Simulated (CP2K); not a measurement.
**CH5InO2 (SMILES [CH3][In]([OH])[OH]): PBE/TZV2P-MOLOPT-PBE-GTH (core potential)**

Aim: the energy change on altering one bond length of CH5InO2 at PBE/TZV2P-MOLOPT-PBE-GTH (core potential), from 2 runs. 

The results are computed with CP2K 2026.2.

## (1) The system as given

CH5InO2 has 9 atoms, charge 0, and is taken as a singlet. As SMILES, `[CH3][In]([OH])[OH]`. Geometry: relaxed at PBE0-D4/def2-TZVP. This is one conformer, not always the lowest.

Bond lengths: C1–In2 2.127 Å, In2–O3 1.981 Å, In2–O4 1.993 Å, C1–H5 1.090 Å, C1–H6 1.090 Å, C1–H7 1.089 Å, O3–H8 0.961 Å, O4–H9 0.959 Å. Some angles: C1–In2–O3 124.7°, C1–In2–O4 129.1°, O3–In2–O4 106.2°, In2–C1–H5 109.8°, In2–C1–H6 109.5°, In2–C1–H7 109.4°, In2–O3–H8 111.0°, In2–O4–H9 114.4°, H5–C1–H6 109.0°, H5–C1–H7 109.7°.

## (2) The energy at PBE/TZV2P-MOLOPT-PBE-GTH (core potential)

Input file run.inp:

```
&FORCE_EVAL
   METHOD QUICKSTEP
   &DFT
      BASIS_SET_FILE_NAME BASIS_MOLOPT_UZH
      POTENTIAL_FILE_NAME POTENTIAL_UZH
      &QS
         METHOD GPW
         EPS_DEFAULT 1.0E-10
      &END QS
      ! real-space grids
      &MGRID
         CUTOFF 400
         REL_CUTOFF 50
         NGRIDS 4
      &END MGRID
      ! isolated system
      &POISSON
         PERIODIC NONE
         POISSON_SOLVER MULTIPOLE
      &END POISSON
      ! self-consistent field
      &SCF
         SCF_GUESS ATOMIC
         EPS_SCF 1.0E-06
         MAX_SCF 150
         ADDED_MOS 5
         &DIAGONALIZATION
            ALGORITHM STANDARD
         &END DIAGONALIZATION
         &MIXING
            METHOD BROYDEN_MIXING
            ALPHA 0.3
            NBUFFER 8
         &END MIXING
      &END SCF
      &XC
         &XC_FUNCTIONAL PBE
         &END XC_FUNCTIONAL
      &END XC
      ! extra output
      &PRINT
         &MOMENTS
            PERIODIC F
            REFERENCE COM
            MAX_MOMENT 1
         &END MOMENTS
         &MO ON
            ENERGIES T
            OCCUPATION_NUMBERS T
            NDIGITS 6
            &EACH
               QS_SCF 0
            &END EACH
            ADD_LAST NUMERIC
         &END MO
         &HIRSHFELD OFF
         &END HIRSHFELD
      &END PRINT
   &END DFT
   &SUBSYS
      &CELL
         ABC 10 11.2 11.3
         PERIODIC NONE
      &END CELL
      &COORD
         SCALED T
         C    0.49815500   0.59587054   0.38235841
         In   0.51910500   0.48370089   0.53315487
         O    0.65089500   0.35245982   0.54758850
         O    0.41695500   0.48577232   0.68455310
         H    0.39417500   0.59667411   0.35345575
         H    0.52802500   0.68659375   0.40523451
         H    0.56156500   0.56271875   0.31124336
         H    0.64336500   0.31340625   0.62300442
         H    0.34910500   0.54618304   0.68875664
      &END COORD
      &KIND C
         BASIS_SET TZV2P-MOLOPT-PBE-GTH-q4
         POTENTIAL GTH-PBE-q4
      &END KIND
      &KIND In
         BASIS_SET TZV2P-MOLOPT-PBE-GTH-q13
         POTENTIAL GTH-PBE-q13
      &END KIND
      &KIND O
         BASIS_SET TZV2P-MOLOPT-PBE-GTH-q6
         POTENTIAL GTH-PBE-q6
      &END KIND
      &KIND H
         BASIS_SET TZV2P-MOLOPT-PBE-GTH-q1
         POTENTIAL GTH-PBE-q1
      &END KIND
   &END SUBSYS
&END FORCE_EVAL
&GLOBAL
   PROJECT run
   RUN_TYPE ENERGY
   PRINT_LEVEL MEDIUM
&END GLOBAL
```

The run is started by

```
$ OMP_NUM_THREADS=1 cp2k.psmp -i run.inp -o run.out
```

The log of the run:

```text
CP2K| version string:                                       CP2K version 2026.2
[...]
 GLOBAL| Method name                                                        CP2K
[...]
 GLOBAL| Run type                                                         ENERGY
[...]
 DFT| Spin restricted Kohn-Sham (RKS) calculation                            RKS
 DFT| Multiplicity                                                             1
[...]
 DFT| Charge                                                                   0
[...]
 FUNCTIONAL| PBE:
 QS| Method:                                                                 GPW
[...]
 QS| Density cutoff [a.u.]:                                                200.0
[...]
 QS| Relative density cutoff [a.u.]:                                        25.0
[...]
                             - Atoms:                                          9
[...]
                             - Spherical basis functions:                    198
[...]
 Number of electrons:                                                         34
[...]
     1 NoMix/Diag. 0.30E+00    1.5     1.63206614       -96.5173328348 -9.65E+01
[...]
    24 Broy./Diag. 0.30E+00    1.9     0.00000051       -97.0140948138 -1.47E-06
  *** SCF run converged in    24 steps ***
[...]
  Overlap energy of the core charge distribution:               0.00000104430032
  Self energy of the core charge distribution:               -193.40882724352676
  Core Hamiltonian energy:                                     58.63417807272968
  Hartree energy:                                              55.75675445485801
  Exchange-correlation energy:                                -17.99620114218079
  Total energy:                                               -97.01409481381953
[...]
                     Mulliken Population Analysis
 #  Atom  Element  Kind  Atomic population                           Net charge
       1     C        1          4.036890                             -0.036890
       2     In       2         12.046565                              0.953435
       3     O        3          6.575775                             -0.575775
       4     O        3          6.578758                             -0.578758
       5     H        4          1.010058                             -0.010058
       6     H        4          1.011526                             -0.011526
       7     H        4          1.004242                             -0.004242
       8     H        4          0.858227                              0.141773
       9     H        4          0.877958                              0.122042
 # Total charge                             34.000000                 -0.000000
[...]
  Dipole moment [Debye]
    X= -0.1332817E+01 Y=  0.2234907E+01 Z= -0.1418760E+01  Total=      2.9637961
 ENERGY| Total FORCE_EVAL ( QS ) energy [hartree]            -97.014094813819526
[...]
```

Wall time 45 s (1 thread of Arm Neoverse V2, shared host); peak memory 1.6 GiB.

## (3) The distorted shape, same level

Input file molecule.xyz:

```xyz
9

C     -0.325551     0.107351    -1.572992
In    -0.116051    -1.148949     0.131008
O      1.201849    -2.618849     0.294108
O     -1.137551    -1.125749     1.841808
H     -1.365351     0.116351    -1.899592
H      0.212100     1.936300    -1.107700
H      0.308549    -0.263949    -2.376592
H      1.126549    -3.056249     1.146308
H     -1.816051    -0.449149     1.889308
```

Input file calc.inp:

```
&GLOBAL
   PROJECT calc
   RUN_TYPE ENERGY
   PRINT_LEVEL MEDIUM
&END GLOBAL
&FORCE_EVAL
   METHOD Quickstep
   &DFT
      BASIS_SET_FILE_NAME BASIS_MOLOPT_UZH
      POTENTIAL_FILE_NAME POTENTIAL_UZH
      &QS
         METHOD GPW
         EPS_DEFAULT 1.0E-10
      &END QS
      &MGRID
         CUTOFF 400
         REL_CUTOFF 50
         NGRIDS 4
      &END MGRID
      &POISSON
         PERIODIC NONE
         POISSON_SOLVER MULTIPOLE
      &END POISSON
      &SCF
         SCF_GUESS ATOMIC
         EPS_SCF 1.0E-06
         MAX_SCF 100
         ADDED_MOS 5
         &DIAGONALIZATION
            ALGORITHM STANDARD
         &END DIAGONALIZATION
         &MIXING
            METHOD BROYDEN_MIXING
            ALPHA 0.3
            NBUFFER 8
         &END MIXING
      &END SCF
      &XC
         &XC_FUNCTIONAL PBE
         &END XC_FUNCTIONAL
      &END XC
      &PRINT
         &MOMENTS
            PERIODIC F
            REFERENCE COM
            MAX_MOMENT 1
         &END MOMENTS
         &MO ON
            ENERGIES T
            OCCUPATION_NUMBERS T
            NDIGITS 6
            &EACH
               QS_SCF 0
            &END EACH
            ADD_LAST NUMERIC
         &END MO
         &HIRSHFELD OFF
         &END HIRSHFELD
      &END PRINT
   &END DFT
   &SUBSYS
      &CELL
         ABC 10 12 11.3
         PERIODIC NONE
      &END CELL
      &TOPOLOGY
         COORD_FILE_NAME molecule.xyz
         COORD_FILE_FORMAT XYZ
         &CENTER_COORDINATES
         &END CENTER_COORDINATES
      &END TOPOLOGY
      &KIND C
         BASIS_SET TZV2P-MOLOPT-PBE-GTH-q4
         POTENTIAL GTH-PBE-q4
      &END KIND
      &KIND In
         BASIS_SET TZV2P-MOLOPT-PBE-GTH-q13
         POTENTIAL GTH-PBE-q13
      &END KIND
      &KIND O
         BASIS_SET TZV2P-MOLOPT-PBE-GTH-q6
         POTENTIAL GTH-PBE-q6
      &END KIND
      &KIND H
         BASIS_SET TZV2P-MOLOPT-PBE-GTH-q1
         POTENTIAL GTH-PBE-q1
      &END KIND
   &END SUBSYS
&END FORCE_EVAL
```

The run is started by

```
$ OMP_NUM_THREADS=1 cp2k.psmp -i calc.inp > calc.out 2>&1
```

The log of the run, cut to the lines that bear on the results:

```text
CP2K| version string:                                       CP2K version 2026.2
[...]
 GLOBAL| Method name                                                        CP2K
[...]
 GLOBAL| Run type                                                         ENERGY
[...]
 DFT| Spin restricted Kohn-Sham (RKS) calculation                            RKS
 DFT| Multiplicity                                                             1
[...]
 DFT| Charge                                                                   0
[...]
 FUNCTIONAL| PBE:
 QS| Method:                                                                 GPW
[...]
 QS| Density cutoff [a.u.]:                                                200.0
[...]
 QS| Relative density cutoff [a.u.]:                                        25.0
[...]
                             - Atoms:                                          9
[...]
                             - Spherical basis functions:                    198
[...]
 Number of electrons:                                                         34
[...]
     1 NoMix/Diag. 0.30E+00    1.6     1.59333118       -96.4123796979 -9.64E+01
[...]
    25 Broy./Diag. 0.30E+00    2.0     0.00000055       -96.8939144084 -1.48E-07
  *** SCF run converged in    25 steps ***
[...]
  Overlap energy of the core charge distribution:               0.00000072431958
  Self energy of the core charge distribution:               -193.40882724352676
  Core Hamiltonian energy:                                     58.27813278591168
  Hartree energy:                                              56.06603533203668
  Exchange-correlation energy:                                -17.82925600716377
  Total energy:                                               -96.89391440842257
[...]
                     Mulliken Population Analysis
 #  Atom  Element  Kind  Atomic population                           Net charge
       1     C        1          4.117209                             -0.117209
       2     In       2         12.083070                              0.916930
       3     O        3          6.573244                             -0.573244
       4     O        3          6.576984                             -0.576984
[...]
  Dipole moment [Debye]
    X= -0.1469803E+01 Y=  0.1489777E+01 Z= -0.1392246E+01  Total=      2.5135839
 ENERGY| Total FORCE_EVAL ( QS ) energy [hartree]            -96.893914408422575
[...]
```

Run time: 52 s. Hardware: 1 thread of Arm Neoverse V2, shared host; peak memory 1.8 GiB.

## (4) Results

At PBE/TZV2P-MOLOPT-PBE-GTH (core potential):

| quantity | value |
| --- | --- |
| first shape: total energy | -97.01409 Eh |
| first shape: dipole moment | 2.96 D |
| first shape: HOMO energy | -6.50 eV |
| first shape: LUMO energy | -1.85 eV |
| first shape: HOMO–LUMO gap | 4.65 eV |
| distorted shape: total energy | -96.89391 Eh |
| distorted shape: dipole moment | 2.51 D |
| distorted shape: HOMO energy | -6.60 eV |
| distorted shape: LUMO energy | -3.49 eV |
| distorted shape: HOMO–LUMO gap | 3.11 eV |
| energy change with the C1–H6 bond stretched from 1.090 to 1.962 Å | 3.270 eV |

With the C1–H6 bond stretched from 1.090 to 1.962 Å the energy rises by 3.27 eV (75 kcal/mol). The first shape isn't relaxed at this level, so the change isn't measured from a minimum.
